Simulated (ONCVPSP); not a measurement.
# Cerium: generating and testing an ONCV potential

Aim: build the potential from the settings below, then test how well it stands in for the atom: other configurations, scattering, ghost states and the plane-wave cutoff that it needs.

Method: ONCVPSP 4.0.1.1 (patched build), PBE, scalar-relativistic.

## Step 1: The atom and the settings

Typed settings, in words:

| Property | Result |
| --- | --- |
| element | cerium (Ce, Z = 58) |
| type | optimised norm-conserving Vanderbilt (ONCV) |
| frozen core | [Kr] 4d10 |
| valence charge | 12 |
| reference configuration | 4f1 5s2 5p6 5d2 6s1 |
| partial waves | 5s+6s: rc 2.85 bohr, ncon 5, nbas 10, qcut 5.4 1/bohr, 2 projectors; 5p: rc 1.74 bohr, ncon 5, nbas 8, qcut 5.7 1/bohr, 2 projectors, debl 3.1 Ha; 5d: rc 2.65 bohr, ncon 4, nbas 7, qcut 3.7 1/bohr, 2 projectors, debl 3.8 Ha; 4f: rc 1.75 bohr, ncon 3, nbas 7, qcut 10.8 1/bohr, 2 projectors, debl 2.5 Ha |
| local potential | polynomial inside 1.30 bohr (lpopt 5, dvloc0 4 Ha) |
| core correction | Teter function, fcfact 4, rcfact 1.4 |

## Step 2: Generation

File Ce.dat:

```
# ATOM AND REFERENCE CONFIGURATION
# atsym  z   nc   nv     iexc    psfile
  Ce 58.00    9    5        4      upf
#
#   n    l    f
    1    0    2.00
    2    0    2.00
    2    1    6.00
    3    0    2.00
    3    1    6.00
    3    2   10.00
    4    0    2.00
    4    1    6.00
    4    2   10.00
    4    3    1.00
    5    0    2.00
    5    1    6.00
    5    2    2.00
    6    0    1.00
#
# PSEUDOPOTENTIAL AND OPTIMIZATION
# lmax
    3
#
#   l,   rc,      ep,       ncon, nbas, qcut
    0    2.85    0.00    5   10    5.40
    1    1.74    0.00    5    8    5.70
    2    2.65    0.00    4    7    3.70
    3    1.75    0.00    3    7   10.80
#
# LOCAL POTENTIAL
# lloc, lpopt,  rc(5),   dvloc0
    4    5    1.30    4.00
#
# VANDERBILT-KLEINMAN-BYLANDER PROJECTORs
# l, nproj, debl
    0    2    2.70
    1    2    3.10
    2    2    3.80
    3    2    2.50
#
# MODEL CORE CHARGE
# icmod, fcfact, rcfact
    3    4.00    1.40
#
# LOG DERIVATIVE ANALYSIS
# epsh1, epsh2, depsh
   -3.00    5.00    0.02
#
# OUTPUT GRID
# rlmax, drl
    6.00    0.01
#
# TEST CONFIGURATIONS
# ncnf
    4
# nvcnf
#   n    l    f
    5
    4    3    1.00
    5    0    2.00
    5    1    6.00
    5    2    1.00
    6    0    2.00
#
    5
    4    3    1.00
    5    0    2.00
    5    1    6.00
    5    2    1.00
    6    0    1.00
#
    5
    4    3    1.00
    5    0    2.00
    5    1    6.00
    5    2    1.00
    6    0    0.00
#
    5
    4    3    0.00
    5    0    2.00
    5    1    6.00
    5    2    2.00
    6    0    1.00
#
```

Run with:

```console
$ oncvpsp.x < Ce.dat > Ce.out
```

Output in Ce.out (without the consistency checks and plot data):

```text
ONCVPSP  (Optimized Norm-Conservinng Vanderbilt PSeudopotential)
scalar-relativistic version 4.0.1.1, modified

#   n    l    f        energy (Ha)
    1    0    2.00    -1.4798832E+03
    2    0    2.00    -2.3689837E+02
    2    1    6.00    -2.1215144E+02
    3    0    2.00    -5.0965642E+01
    3    1    6.00    -4.3096358E+01
    3    2   10.00    -3.1921716E+01
    4    0    2.00    -1.0265249E+01
    4    1    6.00    -7.6966385E+00
    4    2   10.00    -4.0002012E+00
    4    3    1.00    -1.3914064E-01
    5    0    2.00    -1.4330524E+00
    5    1    6.00    -7.9932154E-01
    5    2    2.00    -7.7580124E-02
    6    0    1.00    -1.1742204E-01

Reference configufation results
  iterations    26
  all-electron total energy (Ha)   -8.86042360D+03

Begin loop to  construct optimized pseudo wave functions
and semi-local pseudopoentials for all angular momenta

Calculating optimized projector #   1

 for l=   0

    Fraction of norm inside rc  0.985100
    Optimizing pswf for qcut=   5.41 a_B^-1,  ecut=  14.61 Ha
    Residual kinetic energy error=  9.67D-08 Ha

    Energy error per electron        Cutoff
         Ha          eV             Ha
         0.01000     0.27211        6.18
         0.00100     0.02721        8.68
         0.00010     0.00272       10.60
         0.00001     0.00027       12.14

Calculating optimized projector #   2

 for l=   0

    Fraction of norm inside rc  0.118346
    Optimizing pswf for qcut=   5.41 a_B^-1,  ecut=  14.61 Ha
    Residual kinetic energy error=  1.01D-07 Ha

    Energy error per electron        Cutoff
         Ha          eV             Ha
         0.01000     0.27211        3.01
         0.00100     0.02721        7.71
         0.00010     0.00272       10.13
         0.00001     0.00027       11.85

   Wellstate for l =  1  n =  7
     eigenvalue =   2.3007
     asymptotic potential =   2.8007
     half-point radius =  3.4925

Calculating optimized projector #   1

 for l=   1

    Fraction of norm inside rc  0.522300
    Optimizing pswf for qcut=   5.70 a_B^-1,  ecut=  16.27 Ha
    Residual kinetic energy error=  4.49D-04 Ha

    Energy error per electron        Cutoff
         Ha          eV             Ha
         0.01000     0.27211       10.97
         0.00100     0.02721       15.00
         0.00010     0.00272       26.35
         0.00001     0.00027       50.58

Calculating optimized projector #   2

 for l=   1

    Fraction of norm inside rc  0.089074
    Optimizing pswf for qcut=   5.70 a_B^-1,  ecut=  16.27 Ha
    Residual kinetic energy error=  1.63D-03 Ha

    Energy error per electron        Cutoff
         Ha          eV             Ha
         0.01000     0.27211       11.72
         0.00100     0.02721       26.38
         0.00010     0.00272       78.71
         0.00001     0.00027       89.98

   Wellstate for l =  2  n =  8
     eigenvalue =   3.7224
     asymptotic potential =   4.2224
     half-point radius =  4.2998

Calculating optimized projector #   1

 for l=   2

    Fraction of norm inside rc  0.441461
    Optimizing pswf for qcut=   3.70 a_B^-1,  ecut=   6.84 Ha
    Residual kinetic energy error=  2.14D-04 Ha

    Energy error per electron        Cutoff
         Ha          eV             Ha
         0.01000     0.27211        4.21
         0.00100     0.02721        5.83
         0.00010     0.00272        7.78
         0.00001     0.00027       20.35

Calculating optimized projector #   2

 for l=   2

    Fraction of norm inside rc  0.198877
    Optimizing pswf for qcut=   3.70 a_B^-1,  ecut=   6.84 Ha
    Residual kinetic energy error=  3.38D-02 Ha

    Energy error per electron        Cutoff
         Ha          eV             Ha
         0.01000     0.27211        7.26
         0.00100     0.02721        9.39
         0.00010     0.00272       24.04
         0.00001     0.00027       29.05

   Wellstate for l =  3  n =  6
     eigenvalue =   2.3609
     asymptotic potential =   2.8609
     half-point radius =  3.4875

Calculating optimized projector #   1

 for l=   3

    Fraction of norm inside rc  0.862062
    Optimizing pswf for qcut=  10.79 a_B^-1,  ecut=  58.22 Ha
    Residual kinetic energy error=  1.74D-06 Ha

    Energy error per electron        Cutoff
         Ha          eV             Ha
         0.01000     0.27211       38.89
         0.00100     0.02721       45.06
         0.00010     0.00272       49.89
         0.00001     0.00027       53.88

Calculating optimized projector #   2

 for l=   3

    Fraction of norm inside rc  0.171213
    Optimizing pswf for qcut=  10.79 a_B^-1,  ecut=  58.22 Ha
    Residual kinetic energy error=  2.95D-06 Ha

    Energy error per electron        Cutoff
         Ha          eV             Ha
         0.01000     0.27211       40.41
         0.00100     0.02721       46.89
         0.00010     0.00272       51.81
         0.00001     0.00027       56.40

Construct Vanderbilt / Kleinmman-Bylander projectors

B matrix Hermiticity error, ll=   0
   1   2    8.3925E-05

  Orthonormal projector coefficients  6.6520E+00  9.0849E-01

B matrix Hermiticity error, ll=   1
   1   2   -3.2950E-04

  Orthonormal projector coefficients  7.3682E+00  1.2459E+00

B matrix Hermiticity error, ll=   2
   1   2    1.2485E-04

  Orthonormal projector coefficients  3.9946E+00  7.0894E-01

B matrix Hermiticity error, ll=   3
   1   2   -3.2538E-04

  Orthonormal projector coefficients -1.1057E+01 -3.3547E+00

Model core correction analysis
  based on d2Exc/dn_idn_j

d2excae - all-electron derivatives

   -1.827711D-02   -1.388347D-02   -1.067615D-02   -3.978606D-03
   -1.556607D-03
   -1.388311D-02   -2.601059D-02   -2.240105D-02   -7.927192D-03
   -1.531987D-03
   -1.067588D-02   -2.240109D-02   -2.217154D-02   -1.116402D-02
   -2.440792D-03
   -3.978425D-03   -7.927030D-03   -1.116385D-02   -1.673744D-02
   -1.498998D-02
   -1.556171D-03   -1.531491D-03   -2.439424D-03   -1.498515D-02
   -2.596095D-02

d2excps - pseudofunction derivatives with no core correction

   -7.207730D-02   -3.706875D-02   -2.017071D-02   -5.543755D-03
   -3.491835D-03
   -3.707501D-02   -3.237513D-02   -2.363234D-02   -8.229448D-03
   -2.242312D-03
   -2.017041D-02   -2.363275D-02   -2.383127D-02   -1.154216D-02
   -2.590930D-03
   -5.543442D-03   -8.229353D-03   -1.154200D-02   -1.678675D-02
   -1.504524D-02
   -3.492898D-03   -2.241697D-03   -2.589565D-03   -1.504042D-02
   -2.602679D-02

rms 2nd derivative error    1.297752E-02

rmatch, rhocmatch    1.1587    4.0475

Teter function model core charge with specified parameters

d2excps - pseudofunction derivatives with core correction

   -3.932231D-02   -2.216457D-02   -1.354537D-02   -4.413692D-03
   -2.275087D-03
   -2.216597D-02   -2.213270D-02   -1.969786D-02   -7.590596D-03
   -1.421894D-03
   -1.354602D-02   -1.969767D-02   -2.144301D-02   -1.117883D-02
   -2.317537D-03
   -4.413664D-03   -7.590387D-03   -1.117866D-02   -1.674105D-02
   -1.499283D-02
   -2.274785D-03   -1.421386D-03   -2.316168D-03   -1.498800D-02
   -2.595270D-02

rms 2nd derivative error    5.013705E-03

Pseudoatom total energy  -38.889658

Diagnostic tests using Vanderbilt-Kleinman-Bylander pseudopotentials
  1 or more projectors used as specified by nproj input data

   l    rcore       rmatch      e in        delta e   norm test  slope test

   0   2.8592428   2.9460556  -1.4330524   0.0000004   1.0001015   1.0000911
   0   2.8592428   2.9460556  -0.1174220   0.0000003   1.0000144   1.0000120

   1   1.7402780   1.7931167  -0.7993215  -0.0000058   1.0000725   1.0000956
   1   1.7402780   1.7931167   2.3006785   0.0000163   1.0004204   1.0004204

   2   2.6611863   2.7419856  -0.0775801   0.0000003   1.0000133   1.0000150
   2   2.6611863   2.7419856   3.7224199   0.0000124   1.0001312   1.0001312

   3   1.7507197   1.8038754  -0.1391406  -0.0000006   1.0001481   1.0001442
   3   1.7507197   1.8038754   2.3608594  -0.0000272   1.0001667   1.0001667

 Testing for bound ghosts
   n   l    E NL Schr. Eq   E Basis Diag.   E Cutoff

   1   0       -1.433052       -1.433047     55.14
   2   0       -0.117422       -0.108941     55.14

   2   1       -0.799327       -0.798604     99.64

   3   2       -0.077580       -0.073613     36.35

   4   3       -0.139141       -0.138242     96.76

 Testing for highly-localized positive-energy ghosts
       l    <radius>/rc     E Basis Diag.   E Cutoff

       0        0.218543        1.020932     55.14  WARNING - GHOST(+)

       1        0.843350        6.608285     99.64  WARNING - GHOST(+)

Test configuration 0

   n   l     f        eae           eps        diff
   1   0  2.0000-1479.88320093
   2   0  2.0000 -236.89836722
   2   1  6.0000 -212.15144423
   3   0  2.0000  -50.96564246
   3   1  6.0000  -43.09635790
   3   2 10.0000  -31.92171615
   4   0  2.0000  -10.26524922
   4   1  6.0000   -7.69663852
   4   2 10.0000   -4.00020119
   4   3  1.0000   -0.13914064   -0.13914129   -6.45D-07
   5   0  2.0000   -1.43305243   -1.43305206    3.76D-07
   5   1  6.0000   -0.79932154   -0.79932738   -5.84D-06
   5   2  2.0000   -0.07758012   -0.07757982    3.04D-07
   6   0  1.0000   -0.11742204   -0.11742174    2.97D-07

    Total energies and differences
      AE_ref= -8.86042360D+03  AE_tst= -8.86042360D+03  dif=  0.00D+00
      PS_ref= -3.88896585D+01  PS_tst= -3.88896585D+01  dif= -9.95D-14
      PSP excitation error=  9.95D-14

Test configuration 1

   n   l     f        eae           eps        diff
   1   0  2.0000-1479.94110866
   2   0  2.0000 -236.95921040
   2   1  6.0000 -212.21215917
   3   0  2.0000  -51.02550606
   3   1  6.0000  -43.15622483
   3   2 10.0000  -31.98186178
   4   0  2.0000  -10.32482030
   4   1  6.0000   -7.75631720
   4   2 10.0000   -4.06023881
   4   3  1.0000   -0.19776557   -0.19555702    2.21D-03
   5   0  2.0000   -1.49165757   -1.49016866    1.49D-03
   5   1  6.0000   -0.85351103   -0.85348477    2.63D-05
   5   2  1.0000   -0.11241853   -0.11270980   -2.91D-04
   6   0  2.0000   -0.13761889   -0.13751950    9.94D-05

    Total energies and differences
      AE_ref= -8.86042360D+03  AE_tst= -8.86045642D+03  dif= -3.28D-02
      PS_ref= -3.88896585D+01  PS_tst= -3.89223782D+01  dif= -3.27D-02
      PSP excitation error= -1.03D-04

Test configuration 2

   n   l     f        eae           eps        diff
   1   0  2.0000-1480.16007880
   2   0  2.0000 -237.17727305
   2   1  6.0000 -212.43027002
   3   0  2.0000  -51.24341272
   3   1  6.0000  -43.37413539
   3   2 10.0000  -32.19975493
   4   0  2.0000  -10.54259113
   4   1  6.0000   -7.97405561
   4   2 10.0000   -4.27786647
   4   3  1.0000   -0.41470364   -0.41333498    1.37D-03
   5   0  2.0000   -1.70862914   -1.70762232    1.01D-03
   5   1  6.0000   -1.06993806   -1.06986140    7.67D-05
   5   2  1.0000   -0.31469321   -0.31485184   -1.59D-04
   6   0  1.0000   -0.31201117   -0.31189870    1.12D-04

    Total energies and differences
      AE_ref= -8.86042360D+03  AE_tst= -8.86023334D+03  dif=  1.90D-01
      PS_ref= -3.88896585D+01  PS_tst= -3.86993620D+01  dif=  1.90D-01
      PSP excitation error= -3.50D-05

Test configuration 3

   n   l     f        eae           eps        diff
   1   0  2.0000-1480.41747061
   2   0  2.0000 -237.43339831
   2   1  6.0000 -212.68646148
   3   0  2.0000  -51.49912321
   3   1  6.0000  -43.62985240
   3   2 10.0000  -32.45548012
   4   0  2.0000  -10.79787533
   4   1  6.0000   -8.22927087
   4   2 10.0000   -4.53288251
   4   3  1.0000   -0.66805954   -0.66818152   -1.22D-04
   5   0  2.0000   -1.96141576   -1.96132069    9.51D-05
   5   1  6.0000   -1.32058656   -1.32054420    4.24D-05
   5   2  1.0000   -0.54588356   -0.54588095    2.62D-06

    Total energies and differences
      AE_ref= -8.86042360D+03  AE_tst= -8.85982612D+03  dif=  5.97D-01
      PS_ref= -3.88896585D+01  PS_tst= -3.82921424D+01  dif=  5.98D-01
      PSP excitation error= -3.77D-05

Test configuration 4

   n   l     f        eae           eps        diff
   1   0  2.0000-1480.43234002
   2   0  2.0000 -237.47695807
   2   1  6.0000 -212.72520235
   3   0  2.0000  -51.59104607
   3   1  6.0000  -43.72069508
   3   2 10.0000  -32.54181751
   4   0  2.0000  -10.85596085
   4   1  6.0000   -8.27774614
   4   2 10.0000   -4.56390788
   5   0  2.0000   -1.83541777   -1.84808613   -1.27D-02
   5   1  6.0000   -1.17010640   -1.16718527    2.92D-03
   5   2  2.0000   -0.36146442   -0.35863060    2.83D-03
   6   0  1.0000   -0.32879093   -0.33045284   -1.66D-03

    Total energies and differences
      AE_ref= -8.86042360D+03  AE_tst= -8.86004390D+03  dif=  3.80D-01
      PS_ref= -3.88896585D+01  PS_tst= -3.85257629D+01  dif=  3.64D-01
      PSP excitation error=  1.58D-02
```

Wall time 7.7 s (1 thread of Neoverse-N1, shared host).

All-electron and pseudo partial waves u(r) = r·R(r), from the program's wave files:

```csv
r (bohr),5s AE,5s PS
0.143,0.1539,0.0953
0.285,0.1409,0.1955
0.428,-0.4314,0.3053
0.570,-0.4705,0.4223
0.713,-0.1209,0.5431
0.855,0.3022,0.6572
0.998,0.6423,0.7560
1.140,0.8526,0.8283
1.283,0.9494,0.8684
1.425,0.9598,0.8732
1.568,0.9132,0.8448
1.710,0.8342,0.7895
1.853,0.7392,0.7147
1.995,0.6414,0.6301
2.138,0.5467,0.5426
2.280,0.4606,0.4595
2.423,0.3837,0.3835
2.565,0.3174,0.3174
2.708,0.2606,0.2605
2.850,0.2131,0.2131
2.992,0.1735,0.1735
3.135,0.1406,0.1406
3.278,0.1135,0.1135
3.420,0.0916,0.0916
3.563,0.0737,0.0737
3.705,0.0592,0.0592
```

Densities times 4π (e/bohr³); a dash where the program caps the true core:

```
r (bohr)  pseudo valence  true core  model core
   0.143          0.9373          –        15.8
   0.428           1.638          –       12.97
   0.713           3.701          –       8.685
   0.998           4.236      11.56       4.658
   1.283           3.769      1.771       1.938
   1.568           2.772     0.2661      0.5894
   1.853           1.669    0.04065      0.1155
   2.138          0.9065   0.006365     0.01019
   2.423           0.483   0.001019   4.456e-06
   2.708          0.2674  0.0001663   0.0003422
   2.992          0.1588  2.782e-05   9.041e-05
   3.278          0.1015  4.692e-06   7.931e-07
   3.563         0.06939  8.216e-07   1.542e-05
```

## Step 3: Transferability, from the output's test configurations

Energies count from the reference configuration 4f1 5s2 5p6 5d2 6s1; the error is all-electron less pseudo.

| valence configuration | charge | ΔE all-electron (eV) | error AE − PS (meV) |
| --- | --- | --- | --- |
| 4f1 5s2 5p6 5d1 6s2 | 0 | -0.893 | -2.8 |
| 4f1 5s2 5p6 5d1 6s1 | +1 | 5.177 | -1.0 |
| 4f1 5s2 5p6 5d1 6s0 | +2 | 16.258 | -1.0 |
| 4f0 5s2 5p6 5d2 6s1 | +1 | 10.332 | +430 |

## Step 4: Logarithmic derivatives

Taken from the files of the generation run. The phase is arctan(r·R′/R) of the radial function R, unwrapped, with energies in Ha. A pole is an energy at which the radial function vanishes at the test radius. The pseudo phase is shifted by a multiple of π to meet the all-electron one at the reference energy. Levels narrower than the energy grid can be missing from the poles. The last column is the largest difference on the grid between −0.5 and +0.5 Ha.

| channel | radius (bohr) | reference (Ha) | poles AE | poles PS | window around the reference with phases within 0.05 rad (Ha) | largest difference near zero (rad) |
| --- | --- | --- | --- | --- | --- | --- |
| s | 2.89 | -0.12 | -1.37, 1.68 | -1.37, 1.00, 1.72 | below 1.0 | 0.001 |
| p | 1.76 | -0.80 | 1.41 | 1.41 | below 4.5 | 0.000 |
| d | 2.69 | -0.08 | 0.59, 4.21 | 0.59, 4.21 | the whole range | 0.001 |
| f | 1.77 | -0.14 | 0.18 | 0.19 | the whole range | 0.001 |

Phases (rad) along the scan:

| E (Ha) | s AE | s PS | f AE | f PS |
| --- | --- | --- | --- | --- |
| -2.98 | 1.382 | 1.382 | 1.284 | 1.284 |
| -2.54 | 1.354 | 1.354 | 1.253 | 1.254 |
| -2.10 | 1.304 | 1.304 | 1.211 | 1.211 |
| -1.66 | 1.084 | 1.084 | 1.145 | 1.146 |
| -1.22 | -1.732 | -1.732 | 1.026 | 1.027 |
| -0.78 | -1.917 | -1.917 | 0.710 | 0.712 |
| -0.34 | -2.240 | -2.240 | -0.615 | -0.614 |
| 0.10 | -3.524 | -3.525 | -1.503 | -1.502 |
| 0.54 | -4.367 | -4.369 | -1.771 | -1.770 |
| 0.98 | -4.576 | -4.616 | -1.980 | -1.979 |
| 1.42 | -4.672 | -7.806 | -2.292 | -2.290 |
| 1.86 | -4.738 | -7.874 | -2.933 | -2.931 |
| 2.30 | -4.804 | -7.938 | -3.756 | -3.756 |
| 2.74 | -4.900 | -8.027 | -4.188 | -4.188 |
| 3.18 | -5.158 | -8.251 | -4.388 | -4.386 |
| 3.62 | -6.761 | -9.720 | -4.499 | -4.496 |
| 4.06 | -7.553 | -10.682 | -4.571 | -4.567 |
| 4.50 | -7.703 | -10.845 | -4.623 | -4.618 |
| 4.94 | -7.768 | -10.913 | -4.665 | -4.658 |

## Step 5: Convergence and ghost test

From the same output: the cutoffs (Ha) at which the residual kinetic energy of the hardest occupied pseudo-wave falls to 1 and 0.1 mHa per electron are 45 Ha and 50 Ha.

The program's own ghost test: no bound ghost flagged; GHOST(+) flagged for s at 27.8 eV, p at 179.8 eV.

Cutoff (Ha) at which the first wave of each channel reaches a given error (Ha per electron):

```csv
error,s,p,d,f
1.0e-02,6.2,11.0,4.2,38.9
3.2e-03,7.5,13.2,5.0,42.1
1.0e-03,8.7,15.0,5.8,45.1
3.2e-04,9.7,17.2,6.8,47.5
1.0e-04,10.6,26.3,7.8,49.9
3.2e-05,11.4,43.3,12.5,51.9
1.0e-05,12.1,50.6,20.4,53.9
```

## Step 6: Summary of results

| quantity | value |
| --- | --- |
| cutoffs for 1 and 0.1 mHa per electron, occupied waves | 45 Ha and 50 Ha |
| bound ghosts | none found |
| GHOST(+) flags | s at 28 eV, p at 180 eV |
| largest test error (AE − PS) | +430 meV, for 4f0 5s2 5p6 5d2 6s1 |
| largest phase difference near zero energy, channels read | 0.001 rad |
| rms error of d²Exc/dn², without and with the model core | 12.98 and 5.01 mHa |

What this shows: By total energies transferability is poor: the largest error is 430 meV on 10.3 eV, for 4f0 5s2 5p6 5d2 6s1. By its cutoff, 45 Ha for the looser tolerance, it is hard. At the looser tolerance the 4f wave is the slowest; 5p needs 15 Ha. The program's ghost test flags no bound state. Near zero energy the phases of the channels with partial waves agree within 0.001 rad. The program also flags highly localised states, GHOST(+) (s, p). These are tests on the free atom; a crystal test is still owed.
